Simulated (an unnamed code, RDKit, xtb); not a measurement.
# Isomers of C2H6N2OSi2, a sample narrowed down

A sample of isomers of C2H6N2OSi2 is drawn. Aim: find which of them has the lowest free energy at 298.15 K, then its properties. The sample is small against all isomers, and the most stable one of this formula need not be in it.

The funnel: GFN2-xTB relaxations, single points with a density functional, relaxations at B3LYP/def2-SVP, harmonic vibrations (at GFN2-xTB), and a last energy at a higher level. All values are calculated.

**1. Drawing up candidates**

Isomers were taken from a list of plausible structures; this is a sample, not all of them. That gives 7 candidates.

```csv
label,SMILES,spin
c167,N#C/C=N/[SiH2][SiH2]O,singlet
c277,N#C/C=N\[SiH2][SiH2]O,singlet
c602,C=N[Si@H](C#N)O[SiH3],singlet
c647,N#C[Si@]1(N)CO[SiH2]1,singlet
c774,N#C/C=N/[SiH2]O[SiH3],singlet
c795,N#C[Si@H](C=O)N[SiH3],singlet
c966,N#C/C=N\[SiH2]O[SiH3],singlet
```

Candidates are built by distance geometry, with a force field where one applies, in up to four conformers (letters a to d).

**Question.** With final energies at CCSD(T)/def2-SVP + MP2/def2-TZVPP - MP2/def2-SVP, which structure will this search put lowest in free energy, and by what margin?

| quantity | value |
| --- | --- |
| lowest structure found | C=N[Si@H](C#N)O[SiH3], singlet |
| next finalist | N#C/C=N/[SiH2]O[SiH3], singlet, 12.9 kcal/mol higher in G |
| share at equilibrium, among the finalists | 100.0 % |

The lowest structure found is `C=N[Si@H](C#N)O[SiH3]`. Among the finalists first place is clear (12.9 kcal/mol); structures outside the list aren't covered. HF/STO-3G, r2SCAN-D4/def2-SVP, B3LYP/def2-SVP, HF/def2-SVP and MP2/def2-SVP already put its bonding pattern lowest among the structures in one piece; GFN2-xTB favours the singlet N#C/C=N\[SiH2]O[SiH3]. One minimum inside the window was never screened. The search is not exhaustive (a finite list of starts, one conformer a finalist), so a lower isomer can't be ruled out. Only 7 drawn patterns were tried, so whole families of isomers are missing, and the result ranks this sample alone. The lowest isomer need not be the one that is made and kept in a bottle, which depends on barriers.

One program was a development build of the unnamed code.
